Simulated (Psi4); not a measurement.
# PBE/def2-TZVP (density fitting with cc-pvqz-jkfit, sweep point 5) run of CH4Se (SMILES C[SeH])

What is the vertical ionisation energy of CH4Se at PBE/def2-TZVP (density fitting with cc-pvqz-jkfit, sweep point 5)? 

The calculation is run with Psi4 1.11.

6 further runs of the same task are left out: 2 for a known fault of the program, 4 that didn't finish.

## Step 1: The system as given

The species is CH4Se (6 atoms), meant as a singlet with charge 0. As SMILES, `C[SeH]`. The coordinates come from a PBE0-D4/def2-TZVP relaxation.

Bond lengths: C1–Se2 1.949 Å, C1–H3 1.087 Å, C1–H4 1.089 Å, C1–H5 1.088 Å, Se2–H6 1.468 Å. Angles: C1–Se2–H6 95.4°, Se2–C1–H3 110.6°, Se2–C1–H4 106.0°, Se2–C1–H5 110.6°, H3–C1–H4 109.3°, H3–C1–H5 110.9°, H4–C1–H5 109.3°.

## Step 2: A single-point energy at PBE/def2-TZVP (density fitting with cc-pvqz-jkfit, sweep point 5)

job.dat

```
memory 1.6 GB

molecule {
  C     -0.134400    -0.353500    -0.393800
  Se     0.854300     0.256800     1.170700
  H     -1.197900    -0.413200    -0.174800
  H      0.243900    -1.350000    -0.617200
  H      0.051300     0.300400    -1.242700
  H      0.182800     1.559600     1.257800
  units angstrom
  symmetry c1
}

set {
  basis                def2-TZVP
  reference            rks
  puream               true
  scf_type             df
  dft_radial_points    99
  dft_spherical_points 590
  df_basis_scf         cc-pvqz-jkfit
}

energy('pbe')
print_variables()
```

Launch:

```console
$ psi4 -i job.dat -o job.out -n 1
```

job.out:

```text
[...]
  Running in c1 symmetry.
[...]
  Nuclear repulsion =  100.472744601353170
[...]
  Multiplicity = 1
[...]
  Nalpha       = 22
  Nbeta        = 22
[...]
    Number of basis functions: 103
[...]
   @DF-RKS iter   1: -2440.66580633389776   -1.61919e+00   2.21478e-02 DIIS/ADIIS
[...]
   @DF-RKS iter   9: -2441.65186944465222   -1.31377e-08   4.92516e-07 DIIS
[...]
    Orbital Energies [Eh]
    ---------------------
    Doubly Occupied:
       1A   -452.092904     2A    -57.404845     3A    -51.554047
       4A    -51.552809     5A    -51.549853     6A     -9.908877
       7A     -7.536202     8A     -5.528627     9A     -5.524721
      10A     -5.515369    11A     -1.968050    12A     -1.967655
      13A     -1.960251    14A     -1.957343    15A     -1.955937
      16A     -0.691051    17A     -0.578457    18A     -0.395277
      19A     -0.382907    20A     -0.340119    21A     -0.292095
      22A     -0.195312
[...]
  @DF-RKS Final Energy: -2441.65186944465222
   => Energetics <=
    Nuclear Repulsion Energy =            100.4727446013531704
    One-Electron Energy =               -3597.0595264956327810
    Two-Electron Energy =                1148.5461625003106292
    DFT Exchange-Correlation Energy =     -93.6112500506833527
    Empirical Dispersion Energy =           0.0000000000000000
    VV10 Nonlocal Energy =                  0.0000000000000000
    Total Energy =                      -2441.6518694446522204
[...]
 Multipole Moments:
 ------------------------------------------------------------------------------------
     Multipole            Electronic (a.u.)      Nuclear  (a.u.)        Total (a.u.)
 ------------------------------------------------------------------------------------
 L = 1.  Multiply by 2.5417464519 to convert [e a0] to [Debye]
 Dipole X            :          4.7742980           -5.1333373           -0.3590394
 Dipole Y            :          1.5163475           -1.5188120           -0.0024645
 Dipole Z            :          6.5969787           -7.0183588           -0.4213802
 Magnitude           :                                                    0.5536033
[...]
```

Run time: 15 s. Hardware: 1 thread of Intel Xeon Platinum 8488C (Sapphire Rapids), shared host; peak memory 1.2 GiB.

## Step 3: The doublet cation

job.in

```
memory 1600 MB

molecule {
  1 2
  C     -0.134400    -0.353500    -0.393800
  Se     0.854300     0.256800     1.170700
  H     -1.197900    -0.413200    -0.174800
  H      0.243900    -1.350000    -0.617200
  H      0.051300     0.300400    -1.242700
  H      0.182800     1.559600     1.257800
  units angstrom
  symmetry c1
}

set reference uks
set puream true
set scf_type df
set dft_radial_points 99
set dft_spherical_points 590
set df_basis_scf cc-pvqz-jkfit
set maxiter 150

e = energy('pbe/def2-TZVP')
```

Launch:

```console
$ psi4 -n 1 job.in job.out
```

job.out:

```text
[...]
  Running in c1 symmetry.
[...]
  Nuclear repulsion =  100.472744601353170
[...]
  Multiplicity = 2
[...]
  Nalpha       = 22
  Nbeta        = 21
[...]
    Number of basis functions: 103
[...]
   @DF-UKS iter   1: -2440.53187664561528   -1.48526e+00   2.08674e-02 ADIIS/DIIS
[...]
   @DF-UKS iter   9: -2441.32562922769330   -6.66000e-08   8.69466e-07 DIIS
[...]
   @S^2 Observed:                7.530601643E-01
[...]
    Orbital Energies [Eh]
    ---------------------
    Alpha Occupied:
       1A   -452.425464     2A    -57.734807     3A    -51.884763
       4A    -51.882588     5A    -51.881302     6A    -10.146679
       7A     -7.865787     8A     -5.857108     9A     -5.852457
      10A     -5.848377    11A     -2.295683    12A     -2.294878
      13A     -2.291800    14A     -2.288664    15A     -2.287630
      16A     -0.975417    17A     -0.841621    18A     -0.648375
      19A     -0.624536    20A     -0.590123    21A     -0.565047
      22A     -0.514153
    Alpha Virtual:
      23A     -0.276619    24A     -0.243688    25A     -0.148612
[...]
  @DF-UKS Final Energy: -2441.32562922769330
   => Energetics <=
    Nuclear Repulsion Energy =            100.4727446013531704
    One-Electron Energy =               -3583.7273120224331251
    Two-Electron Energy =                1135.2555716413328355
    DFT Exchange-Correlation Energy =     -93.3266334479461221
    Empirical Dispersion Energy =           0.0000000000000000
    VV10 Nonlocal Energy =                  0.0000000000000000
    Total Energy =                      -2441.3256292276932982
[...]
 Multipole Moments:
 ------------------------------------------------------------------------------------
     Multipole            Electronic (a.u.)      Nuclear  (a.u.)        Total (a.u.)
 ------------------------------------------------------------------------------------
 L = 1.  Multiply by 2.5417464519 to convert [e a0] to [Debye]
 Dipole X            :          4.5543977           -5.1333373           -0.5789396
 Dipole Y            :          1.6043072           -1.5188120            0.0854952
 Dipole Z            :          6.3986496           -7.0183588           -0.6197093
 Magnitude           :                                                    0.8523615
[...]
```

Wall time 21 s (1 thread of Intel Xeon Platinum 8488C (Sapphire Rapids), shared host); peak memory 1.1 GiB.

## Step 4: Results

At PBE/def2-TZVP (density fitting with cc-pvqz-jkfit, sweep point 5):

```
                                          quantity           value
                       singlet CH4Se: total energy  -2441.65187 Eh
                      singlet CH4Se: dipole moment          1.41 D
                        singlet CH4Se: HOMO energy        -5.31 eV
                        singlet CH4Se: LUMO energy        -0.75 eV
                      singlet CH4Se: HOMO–LUMO gap         4.56 eV
                      doublet cation: total energy  -2441.32563 Eh
doublet cation: HOMO energy (highest over α and β)       -13.99 eV
 doublet cation: LUMO energy (lowest over α and β)       -12.40 eV
                              doublet cation: ⟨S²⟩           0.753
vertical ionisation energy (to the doublet cation)        8.877 eV
```

What this shows: Removing an electron at fixed nuclei costs 8.88 eV (205 kcal/mol). −ε(HOMO) before ionisation, 5.31 eV, is 3.56 eV below this ionisation energy.
